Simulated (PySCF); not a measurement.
# CH₅B₃Cl₂: core binding energies at several levels of theory, part 4 of 4

PySCF 2.14.0. Atoms count from 0. The steps go on from the part before.

## Step 10: Core holes by ΔSCF: SCAN, non-relativistic

Job settings and geometry (Å):

```
{"job": {"kind": "xps", "x2c": false}, "charge": 0, "multiplicity": 1}
B      1.460170    -0.043330    -0.002720
C     -0.006841    -0.267040    -0.481638
B     -0.582322     1.174712    -0.620222
B     -0.756392    -0.908307     0.732252
Cl    -0.788078    -0.247210     2.354227
Cl    -1.635531    -2.405749     0.461576
H      2.359029    -0.524146    -0.651304
H      1.711477     0.603019     0.982444
H     -0.101428    -0.884628    -1.381718
H     -1.005786     1.525976    -1.695842
H     -0.600406     1.939089     0.311050
```

With the program's defaults for keys left out, this is: delta-SCF UKS SCAN, pcX-2 on the ionised atom, pcseg-1 elsewhere, non-relativistic.

Output:

```text
ground state, core basis on atom 0 (B), 148 functions
  cycle   1  E = -1036.04474118  |g| = 4.30e-01
  cycle   2  E = -1036.00751956  |g| = 5.54e-01
  cycle   3  E = -1036.09491182  |g| = 6.79e-02
  cycle   4  E = -1036.09623667  |g| = 2.11e-02
  cycle   5  E = -1036.09635533  |g| = 8.69e-03
  cycle   6  E = -1036.09637655  |g| = 3.09e-03
  cycle   7  E = -1036.09637783  |g| = 6.49e-04
  cycle   8  E = -1036.09637769  |g| = 1.93e-04
  E(ground) = -1036.11087723 Eh
hole in B 1s of atom 0
  cycle   1  E = -1028.45634397  |g| = 1.15e+00
  cycle   2  E = -1026.24754099  |g| = 2.01e+00
  cycle   3  E = -1028.67607982  |g| = 5.11e-01
  cycle   4  E = -1028.84598221  |g| = 2.15e-01
  cycle   5  E = -1028.86804998  |g| = 1.21e-01
  cycle   6  E = -1028.87751965  |g| = 3.72e-02
  cycle   7  E = -1028.87817530  |g| = 2.92e-02
  cycle   8  E = -1028.87877812  |g| = 1.04e-02
  cycle   9  E = -1028.87894782  |g| = 6.19e-03
  cycle  10  E = -1028.87903617  |g| = 4.94e-03
  cycle  11  E = -1028.87905063  |g| = 3.36e-03
  cycle  12  E = -1028.87906086  |g| = 1.85e-03
  cycle  13  E = -1028.87906421  |g| = 4.76e-04
  E(ion) = -1028.89280159 Eh   <S^2> = 0.9209   hole on atom = 1.000   binding energy = 196.414 eV
ground state, core basis on atom 1 (C), 148 functions
  cycle   1  E = -1036.10410818  |g| = 4.06e-02
  cycle   2  E = -1036.10404738  |g| = 2.19e-02
  cycle   3  E = -1036.10410980  |g| = 1.63e-02
  cycle   4  E = -1036.10418605  |g| = 9.75e-04
  cycle   5  E = -1036.10418628  |g| = 2.65e-04
  E(ground) = -1036.11758865 Eh
hole in C 1s of atom 1
  cycle   1  E = -1024.85926203  |g| = 1.52e+00
  cycle   2  E = -1024.00707944  |g| = 1.91e+00
  cycle   3  E = -1025.34813484  |g| = 4.12e-01
  cycle   4  E = -1025.39027293  |g| = 2.85e-01
  cycle   5  E = -1025.43610223  |g| = 5.61e-02
  cycle   6  E = -1025.43748396  |g| = 8.86e-03
  cycle   7  E = -1025.43752059  |g| = 4.50e-03
  cycle   8  E = -1025.43753447  |g| = 1.50e-03
  cycle   9  E = -1025.43753542  |g| = 8.14e-04
  cycle  10  E = -1025.43753543  |g| = 2.15e-04
  E(ion) = -1025.44809157 Eh   <S^2> = 0.7656   hole on atom = 1.000   binding energy = 290.332 eV
ground state, core basis on atom 3 (B), 148 functions
  cycle   1  E = -1036.10058231  |g| = 5.63e-02
  cycle   2  E = -1036.09914489  |g| = 8.45e-02
  cycle   3  E = -1036.10119585  |g| = 9.96e-03
  cycle   4  E = -1036.10122070  |g| = 3.65e-03
  cycle   5  E = -1036.10122338  |g| = 5.05e-04
  cycle   6  E = -1036.10122241  |g| = 1.01e-04
  E(ground) = -1036.11631615 Eh
hole in B 1s of atom 3
  cycle   1  E = -1028.37801821  |g| = 1.18e+00
  cycle   2  E = -1025.92954771  |g| = 2.34e+00
  cycle   3  E = -1028.72220683  |g| = 3.61e-01
  cycle   4  E = -1028.77421880  |g| = 2.27e-01
  cycle   5  E = -1028.80169999  |g| = 1.18e-01
  cycle   6  E = -1028.81064159  |g| = 2.26e-02
  cycle   7  E = -1028.81103761  |g| = 8.81e-03
  cycle   8  E = -1028.81109394  |g| = 4.41e-03
  cycle   9  E = -1028.81111894  |g| = 3.08e-03
  cycle  10  E = -1028.81114046  |g| = 7.31e-03
  cycle  11  E = -1028.81112706  |g| = 1.26e-03
  cycle  12  E = -1028.81112801  |g| = 6.42e-04
  cycle  13  E = -1028.81112962  |g| = 2.37e-04
  E(ion) = -1028.82207372 Eh   <S^2> = 0.8118   hole on atom = 0.998   binding energy = 198.486 eV
ground state, core basis on atom 4 (Cl), 159 functions
  cycle   1  E = -1036.12951658  |g| = 3.73e-02
  cycle   2  E = -1036.12950461  |g| = 2.58e-02
  cycle   3  E = -1036.12963162  |g| = 1.45e-02
  cycle   4  E = -1036.12968824  |g| = 4.01e-03
  cycle   5  E = -1036.12969282  |g| = 8.51e-04
  cycle   6  E = -1036.12969246  |g| = 2.63e-04
  E(ground) = -1036.12464583 Eh
hole in Cl 1s of atom 4
  cycle   1  E = -931.29286078  |g| = 5.42e+00
  cycle   2  E = -931.53960561  |g| = 2.23e+00
  cycle   3  E = -932.07266236  |g| = 8.91e-01
  cycle   4  E = -932.44730075  |g| = 3.48e-01
  cycle   5  E = -932.50642484  |g| = 1.60e-01
  cycle   6  E = -932.51977144  |g| = 4.20e-02
  cycle   7  E = -932.52047270  |g| = 2.06e-02
  cycle   8  E = -932.52068503  |g| = 4.91e-03
  cycle   9  E = -932.52069492  |g| = 2.07e-03
  cycle  10  E = -932.52069919  |g| = 5.67e-04
  cycle  11  E = -932.52069844  |g| = 2.08e-04
  E(ion) = -932.52520981 Eh   <S^2> = 0.7522   hole on atom = 1.000   binding energy = 2819.084 eV
hole in Cl 2p of atom 4
  cycle   1  E = -1028.04844947  |g| = 1.70e+00
  cycle   2  E = -1027.87824974  |g| = 1.36e+00
  cycle   3  E = -1028.40056713  |g| = 4.01e-01
  cycle   4  E = -1028.48577874  |g| = 1.99e-01
  cycle   5  E = -1028.50668001  |g| = 6.08e-02
  cycle   6  E = -1028.50831871  |g| = 2.10e-02
  cycle   7  E = -1028.50853185  |g| = 6.64e-03
  cycle   8  E = -1028.50855258  |g| = 2.51e-03
  cycle   9  E = -1028.50855472  |g| = 5.55e-04
  cycle  10  E = -1028.50855617  |g| = 2.46e-04
  E(ion) = -1028.51300619 Eh   <S^2> = 0.7515   hole on atom = 1.001   binding energy = 207.123 eV
  2p3/2 = 206.534 eV   2p1/2 = 208.160 eV
```

Wall time 34 s (1 thread of Arm Neoverse V1, shared host); peak memory 0.55 GiB.

Binding energies by hole, beside the orbital energy of the ground state; the difference holds orbital relaxation and, for a density functional, its self-interaction error:

| hole | stands for | environment | ΔSCF (eV; 2p as the shell's mean) | −ε (eV) | ⟨S²⟩ |
| --- | --- | --- | --- | --- | --- |
| B1s on B0 | B0, B2 | boron bonded to C, 2 H | 196.41 (doubtful) | 181.0 | 0.921 |
| C1s on C1 | C1 | sp3 CH bonded to 3 B | 290.33 | 273.7 | 0.766 |
| B1s on B3 | B3 | boron bonded to C, 2 Cl | 198.49 | 183.2 | 0.812 |
| Cl1s on Cl4 | Cl4, Cl5 | chlorine bonded to B | 2819.08 | 2754.1 | 0.752 |
| Cl2p on Cl4 | Cl4, Cl5 | chlorine bonded to B | 207.08 | 193.9 | 0.751 |

Each hole run stands for the others of its class of like atoms.

Doubtful: the ion did not converge, its hole moved, or its ⟨S²⟩ is well above 0.75.

With the spin-orbit splitting: Cl4 2p3/2 206.53, 2p1/2 208.16 eV. The table gives each 2p level as the mean over the whole 2p shell (two parts 2p3/2, one part 2p1/2), which differs a little from the single hole in the log.

## Step 11: Results

The summary covers parts 1 to 4.

| quantity | value |
| --- | --- |
| rotational constants (main isotopes) | 2.58, 1.85, 1.34 GHz |
| C1s binding energies, SCAN/pcX-2 | C1 290.43 eV |
| B1s binding energies, SCAN/pcX-2 (standing for 1 of 3 atoms) | B3 198.53 eV |
| Cl1s binding energies, SCAN/pcX-2 | Cl4 2829.13 eV |
| Cl2p binding energies, SCAN/pcX-2 | Cl4 207.09 eV |
| B1s binding energies, B3LYP/pcX-2 | B3 198.71, B0 196.78 eV |
| C1s binding energies, B3LYP/pcX-2 | C1 290.38 eV |
| Cl1s binding energies, B3LYP/pcX-2 | Cl4 2826.69 eV |
| Cl2p binding energies, B3LYP/pcX-2 | Cl4 206.68 eV |
| B1s binding energies, PBE0/pcX-2 | B3 198.15, B0 196.16 eV |
| C1s binding energies, PBE0/pcX-2 | C1 289.96 eV |
| Cl1s binding energies, PBE0/pcX-2 | Cl4 2826.09 eV |
| Cl2p binding energies, PBE0/pcX-2 | Cl4 206.51 eV |
| C1s binding energies, PBE/pcX-2 | C1 289.64 eV |
| B1s binding energies, PBE/pcX-2 (standing for 1 of 3 atoms) | B3 197.49 eV |
| Cl1s binding energies, PBE/pcX-2 | Cl4 2824.57 eV |
| Cl2p binding energies, PBE/pcX-2 | Cl4 206.02 eV |
| B1s binding energies, HF/pcX-2 | B3 199.00, B0 196.76 eV |
| C1s binding energies, HF/pcX-2 | C1 289.95 eV |
| Cl1s binding energies, HF/pcX-2 | Cl4 2830.19 eV |
| Cl2p binding energies, HF/pcX-2 | Cl4 206.63 eV |
| C1s binding energies, SCAN/pcX-1 | C1 290.42 eV |
| B1s binding energies, SCAN/pcX-1 (standing for 1 of 3 atoms) | B3 198.51 eV |
| Cl1s binding energies, SCAN/pcX-1 | Cl4 2829.16 eV |
| Cl2p binding energies, SCAN/pcX-1 | Cl4 207.20 eV |
| C1s binding energies, SCAN/def2-TZVP | C1 290.80 eV |
| B1s binding energies, SCAN/def2-TZVP (standing for 1 of 3 atoms) | B3 198.83 eV |
| Cl1s binding energies, SCAN/def2-TZVP | Cl4 2833.28 eV |
| Cl2p binding energies, SCAN/def2-TZVP | Cl4 207.64 eV |
| C1s binding energies, SCAN/pcX-2, non-relativistic | C1 290.33 eV |
| B1s binding energies, SCAN/pcX-2, non-relativistic (standing for 1 of 3 atoms) | B3 198.49 eV |
| Cl1s binding energies, SCAN/pcX-2, non-relativistic | Cl4 2819.08 eV |
| Cl2p binding energies, SCAN/pcX-2, non-relativistic | Cl4 207.08 eV |

**Reading.** Single values in the summary come from the first sound run of each kind (SCAN/pcX-2), which need not be the best level. The start of the PBE0/def2-SVP relaxation was shaken at random by about 0.01 Å, so part of the energy gained, and of the first lengths quoted, undoes that. Over 8 steps the energy fell by 0.226 eV; of the close pairs, B2–H9 changed most, 1.148 to 1.208 Å. At B3LYP/pcX-2: The B1s levels kept as sound span 1.93 eV, from B0 (boron bonded to C, 2 H) up to B3 (boron bonded to C, 2 Cl). At PBE0/pcX-2: The B1s levels kept as sound span 1.99 eV, from B0 (boron bonded to C, 2 H) up to B3 (boron bonded to C, 2 Cl). At HF/pcX-2: B3 (boron bonded to C, 2 Cl) binds its B1s electron 2.24 eV more tightly than B0 (boron bonded to C, 2 H).
